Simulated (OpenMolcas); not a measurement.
# GeH3O (SMILES [O][GeH3]): a chain of runs, part 3 of 4

OpenMolcas 26.06. The steps go on from the part before.

## Step 5: An energy scan at SC-NEVPT2(3,3)/ANO-R1 (sfX2C, pt2 variant SC-NEVPT2) (run 4)

step4.inp

```
* GeH3O NEVPT2
>>> COPY $CurrDir/step2.RasOrb $Project.RasOrb
>>> ForEach K in (1, 2, 3, 4, 5, 6, 7, 8, 9)
&gateway
coord=$CurrDir/point$K.xyz
basis=ANO-R1
group=NoSym
&seward
&rasscf
fileorb=$Project.RasOrb
spin=2
nactel=3 0 0
inactive=20
ras2=3
orblisting=Nothing
orbappear=Compact
&caspt2
sc-nevpt2
frozen=10
>>> EndDo
```

The run is started by

```sh
$ export MOLCAS_MEM=1860
$ pymolcas step4.inp > step4.log
```

Output:

```text
--- Start Module: gateway ---

                                              &GATEWAY

                       available to each process: 1.9 GB of memory, 1 thread

++    Symmetry information:
      ---------------------

                    Character Table for C1

                             E
                    a        1  x, y, xy, Rz, z, xz, Ry, yz, Rx, I
--

++    Basis set information:
      ----------------------

      Basis set label: O.ANO-R...3S2P1D.

      Electronic valence basis set:
      ------------------
      Associated Effective Charge   8.000000 au
      Associated Actual Charge      8.000000 au
      Nuclear Model: Finite nucleus - Gaussian distribution
        Gaussian exponent, Xi/bohr**(-2):  5.86314E+08

      Shell  nPrim  nBasis  Cartesian Spherical Contaminant
         s      13       3        X
         p       8       2        X
         d       4       1                 X

      Basis set label: GE.ANO-R...5S4P3D1F.

      Electronic valence basis set:
      ------------------
      Associated Effective Charge  32.000000 au
      Associated Actual Charge     32.000000 au
      Nuclear Model: Finite nucleus - Gaussian distribution
        Gaussian exponent, Xi/bohr**(-2):  2.52356E+08

      Shell  nPrim  nBasis  Cartesian Spherical Contaminant
         s      20       5        X
         p      15       4        X
         d       9       3                 X
         f       6       1                 X

      Basis set label: H.ANO-R...2S1P.

      Electronic valence basis set:
      ------------------
      Associated Effective Charge   1.000000 au
      Associated Actual Charge      1.000000 au
      Nuclear Model: Finite nucleus - Gaussian distribution
        Gaussian exponent, Xi/bohr**(-2):  2.12482E+09

      Shell  nPrim  nBasis  Cartesian Spherical Contaminant
         s       7       2        X
         p       4       1        X
--

++    Molecular structure info:
      -------------------------

                    ************************************************
                    **** Cartesian Coordinates / bohr, angstrom ****
                    ************************************************

     Center  Label                x              y              z                     x              y              z
        1      O1              -2.441955       0.701264       1.311188             -1.292227       0.371093       0.693851
        2      GE2              0.136627      -0.106392      -0.107525              0.072300      -0.056300      -0.056900
        3      H3              -0.306514      -0.172343      -2.975752             -0.162200      -0.091200      -1.574700
        4      H4               1.035570      -2.679821       0.891006              0.548000      -1.418100       0.471500
        5      H5               1.957189       2.028432       0.645152              1.035700       1.073400       0.341400

                    ***************************************
                    *    InterNuclear Distances / bohr    *
                    ***************************************

               1 O1            2 GE2           3 H3            4 H4            5 H5
    1 O1       0.000000
    2 GE2      3.051908        0.000000
    3 H3       4.868383        2.903006        0.000000
    4 H4       4.868415        2.903050        4.800046        0.000000
    5 H5       4.643000        2.904900        4.804031        4.803901        0.000000

                    *******************************************
                    *    InterNuclear Distances / angstrom    *
                    *******************************************

               1 O1            2 GE2           3 H3            4 H4            5 H5
    1 O1       0.000000
    2 GE2      1.615000        0.000000
    3 H3       2.576237        1.536205        0.000000
    4 H4       2.576254        1.536228        2.540075        0.000000
    5 H5       2.456970        1.537207        2.542183        2.542115        0.000000

                    **************************************
                    *    Valence Bond Angles / degree    *
                    **************************************
                          Atom centers                 Phi
                      3 H3       2 GE2      4 H4       111.53
                      3 H3       2 GE2      5 H5       111.61
                      4 H4       2 GE2      5 H5       111.61
--

            Nuclear Potential Energy            122.57794278 au

--- Stop Module: gateway /rc=_RC_ALL_IS_WELL_ ---

--- Start Module: seward ---

                                              &SEWARD

                       available to each process: 1.9 GB of memory, 1 thread

               SEWARD will generate:
                  Multipole Moment integrals up to order  2
                  Kinetic Energy integrals
                  Nuclear Attraction integrals (finite nuclei - Gaussian type)
                  One-Electron Hamiltonian integrals
                  Velocity integrals
                  Relativistic X2C integrals
                  Orbital angular momentum around ( -0.2825   0.0271   0.1245 )
                  Velocity quadrupole around ( -0.2825   0.0271   0.1245 )
                  Atomic mean-field integrals
                  Two-Electron Repulsion integrals

                   Integrals are discarded if absolute value <: 1.00E-14
                   Integral cutoff threshold is set to       <: 1.00E-16

            Nuclear Potential Energy            122.57794278 au

      Basis set specifications :
      Symmetry species         a
      Basis functions           68

[... 92 lines left out ...]
                                         RASSCF iterations: Energy and convergence statistics
[... 23 lines left out ...]
      conf/sym  111     Coeff  Weight
[... 24 lines left out ...]
      Final state energy(ies):
[... 109 lines left out ...]
      Spin density orbitals for root   1 are written to the SPDORB.1 file
[... 93 lines left out ...]
      Reference energy:       -2173.7773074142
[... 16 lines left out ...]
      Total energy:           -2174.3941269169
[... 265 lines left out ...]
      Convergence after 12 iterations
[... 16 lines left out ...]
      Natural orbitals and occupation numbers for root  1
[... 23 lines left out ...]
::    RASSCF root number  1 Total energy:  -2173.80144966
[... 118 lines left out ...]
 ###    WARNING: User changed nr of frozen orbitals.                         ###
[... 84 lines left out ...]
      Total energy:           -2174.4144253130
[... 15 lines left out ...]
      Reference weight:           0.90016
[... 271 lines left out ...]
      Note: transformation to natural orbitals
[... 13 lines left out ...]
      *                                                    Final results                                                     *
[... 20 lines left out ...]
      Von Neumann Entropy (Root   1) =  0.64961
[... 163 lines left out ...]
      Imaginary shift                            0.00
[... 40 lines left out ...]
      Reference weight:           0.89842
[... 27 lines left out ...]
::    SC-NEVPT2 Root  1     Total energy:  -2174.40268713
[... 260 lines left out ...]
      printout of CI-coefficients larger than  0.05 for root  1
[... 14 lines left out ...]
++    Final optimization conditions:
[... 46 lines left out ...]
      Dipole Moment (debye):
[... 150 lines left out ...]
 Compute H0 matrices for state    1
[... 29 lines left out ...]
  FINAL SC-NEVPT2 RESULT:
[... 191 lines left out ...]
      Nuclear repulsion energy =   89.49803135
[... 90 lines left out ...]
      energy=   -2173.732487
[... 17 lines left out ...]
      RASSCF energy for state  1                  -2173.73248685
[... 117 lines left out ...]
      Natural orbitals for root   1 are written to the RASORB.1 file
[... 92 lines left out ...]
  FINAL PC-NEVPT2 RESULT:
[... 15 lines left out ...]
      Reference energy:       -2173.7324868452
[... 257 lines left out ...]
                                         RASSCF iterations: Energy and convergence statistics
[... 23 lines left out ...]
      conf/sym  111     Coeff  Weight
[... 26 lines left out ...]
      Final state energy(ies):
[... 108 lines left out ...]
      Spin density orbitals for root   1 are written to the SPDORB.1 file
[... 93 lines left out ...]
      Reference energy:       -2173.7121773159
[... 16 lines left out ...]
      Total energy:           -2174.2970809654
[... 265 lines left out ...]
      Convergence after  9 iterations
[... 18 lines left out ...]
      Natural orbitals and occupation numbers for root  1
[... 23 lines left out ...]
::    RASSCF root number  1 Total energy:  -2173.70593561
[... 117 lines left out ...]
 ###    WARNING: User changed nr of frozen orbitals.                         ###
[... 84 lines left out ...]
      Total energy:           -2174.2875001953
[... 15 lines left out ...]
      Reference weight:           0.90433
[... 271 lines left out ...]
      Note: transformation to natural orbitals
[... 14 lines left out ...]
      *                                                    Final results                                                     *
[... 20 lines left out ...]
      Von Neumann Entropy (Root   1) =  1.49587
[... 162 lines left out ...]
      Imaginary shift                            0.00
[... 40 lines left out ...]
      Reference weight:           0.90460
[... 27 lines left out ...]
::    SC-NEVPT2 Root  1     Total energy:  -2174.28490657
[... 261 lines left out ...]
      printout of CI-coefficients larger than  0.05 for root  1
[... 14 lines left out ...]
++    Final optimization conditions:
[... 46 lines left out ...]
      Dipole Moment (debye):
[... 20 lines left out ...]
                O1      GE2     H3      H4      H5
      Total    1.3332 -0.3144 -0.0063 -0.0063 -0.0063

      Total electronic spin=    1.000000
--

      LoProp population analysis for root number:  1
      -----------------------------------------------

++    LoProp analysis:
      ----------------

++    Static properties:
      ------------------

      LoProp Charges per center

                   O1       GE2      H3       H4       H5
      Nuclear      8.0000  32.0000   1.0000   1.0000   1.0000
      Electronic  -8.0001 -31.8439  -1.0519  -1.0519  -1.0522

      Total       -0.0001   0.1561  -0.0519  -0.0519  -0.0522
--

      Natural Bond Order analysis for root number:  1

++    Natural Bond Order analysis
      ---------------------------
      Based on LoProp computed density
      -------------------------------------------------------------------------------------
      Atom A       Atom B       Bond Order
      -------------------------------------------------------------------------------------
      NBO located      1.000 non-bonded electrons on atom O1
      NBO located      1.002 non-bonded electrons on atom O1
      NBO located      0.996 non-bonded electrons on atom GE2
      NBO located      1.004 non-bonded electrons on atom GE2
      NBO located      1.004 non-bonded electrons on atom GE2
      NBO located      1.002 non-bonded electrons on atom GE2
      NBO located      0.999 non-bonded electrons on atom GE2
      NBO located      0.999 non-bonded electrons on atom GE2
      NBO located      1.001 non-bonded electrons on atom GE2
      NBO located      1.000 non-bonded electrons on atom GE2
      NBO located      1.000 non-bonded electrons on atom GE2
      NBO located      1.000 non-bonded electrons on atom GE2
      NBO located      1.000 non-bonded electrons on atom GE2
      NBO located      1.000 non-bonded electrons on atom GE2
      NBO located      1.000 non-bonded electrons on atom GE2
      NBO located      1.000 non-bonded electrons on atom GE2
      The remaining    6.596 electrons are to be considered as diffuse
--

--

      Average orbitals are written to the RASORB file
      Natural orbitals for root   1 are written to the RASORB.1 file
      Spin density orbitals for root   1 are written to the SPDORB.1 file

--- Stop Module: rasscf /rc=_RC_ALL_IS_WELL_ ---
--- Module rasscf spent 2 seconds ---

--- Start Module: caspt2 ---

                                              &CASPT2

                       available to each process: 1.9 GB of memory, 1 thread

 ###############################################################################
 ###    WARNING: User changed nr of frozen orbitals.                         ###
 ###############################################################################

++    Wave function specifications:
      -----------------------------

      Number of closed shell electrons          20
      Number of electrons in active shells       3
      Max number of holes in RAS1 space          0
      Max number of electrons in RAS3 space      0
      Number of inactive orbitals               10
      Number of active orbitals                  3
      Number of secondary orbitals              45
      Spin quantum number                      0.5
      State symmetry                             1
      Number of CSFs                             8
      Number of CASSCF root(s) available         1
      NEVPT2 state passed to geometry opt.       1
      A file JOBMIX will be created
      This is a CASSCF or RASSCF reference function
--

++    Orbital specifications:
      -----------------------

      Symmetry species                           1
                                                 a
      Frozen orbitals                           10
      Inactive orbitals                         10
      Active orbitals                            3
      Secondary orbitals                        45
      Deleted orbitals                           0
      Number of basis functions                 68
--

++    NEVPT2 specifications:
      ----------------------

      Type of calculation                        SS-NEVPT2
      Internal contraction for energies          partially and strongly contracted
                                                 (PC-NEVPT2 and SC-NEVPT2)
      Denominator threshold for SC-NEVPT2        1.00E-09
      Fock operator                              state-specific
      0th-order Hamiltonian                      DYALL
      IPEA shift                                 0.00
      Real shift                                 0.00
      Imaginary shift                            0.00
      The input orbitals will be transformed to quasi-canonical
--

--------------------------------------------------------------------------------
 Estimated memory requirements:
  POLY3 :                   250248
  RHS:                      318834
  SIGMA :                   374200
  PRPCTL:                        0
 Available workspace:    232487706

++ NEVPT2 computation for group   1

********************************************************************************
 Multi-State initialization phase begins for group   1
--------------------------------------------------------------------------------
********************************************************************************
 Compute H0 matrices for state    1
--------------------------------------------------------------------------------
--------------------------------------------------------------------------------
 H0 matrices have been computed.

********************************************************************************
  NEVPT2 EQUATION SOLUTION
--------------------------------------------------------------------------------

  Total nr of NEVPT2 parameters:
   Before reduction:      194955
   After  reduction:      189795

 Variance of |WF0>:       5.5558807842
-----------------------------------------------------------------------------------------------------------------------------

  FINAL PC-NEVPT2 RESULT:

      Reference energy:       -2173.7043054923
      E2 (Non-variational):      -0.5799007577
      E2 (Variational):          -0.5799007577
      Total energy:           -2174.2842062499
      Residual norm:              0.0000000000
      Reference weight:           0.90469

      Contributions to the PC-NEVPT2 correlation energy
      Active & Virtual Only:         -0.0058592592
      One Inactive Excited:          -0.0845474081
      Two Inactive Excited:          -0.4894940904

  FINAL SC-NEVPT2 RESULT:

      Reference energy:       -2173.7043054923
      E2 (Non-variational):      -0.5798995159
      E2 (Variational):          -0.5798995159
      Total energy:           -2174.2842050081
      Residual norm:              0.0000000000
      Reference weight:           0.90469

      Contributions to the SC-NEVPT2 correlation energy
      Active & Virtual only:         -0.0058591185
      One Inactive Excited:          -0.0845463070
      Two Inactive Excited:          -0.4894940903

   (Skip denominator check etc. with SC-NEVPT2 wavefunction)

   (Skipping property calculation,
    use PROP keyword to activate)
--

  Total SC-NEVPT2 energies:
::    SC-NEVPT2 Root  1     Total energy:  -2174.28420501

  A NEW JOBIPH FILE NAMED 'JOBMIX' IS PREPARED.
********************************************************************************
--- Stop Module: caspt2 /rc=_RC_ALL_IS_WELL_ ---

>>> END FOREACH

.##################.
.# Happy landing! #.
.##################.

    Timing: Wall=91.34 User=75.17 System=14.01
```

It took 92 s on 1 thread of AMD EPYC 7R43 (Zen 3), shared host; peak memory 0.46 GiB.

The scan, from its lowest point:

```csv
Ge2–O1 (Å),energy (kJ/mol)
1.615,51.4
1.795,0.0
1.974,28.9
2.243,119.4
2.602,232.2
3.051,306.2
3.589,331.5
4.307,338.1
5.384,340.0
```

[end of part 3 of 4]
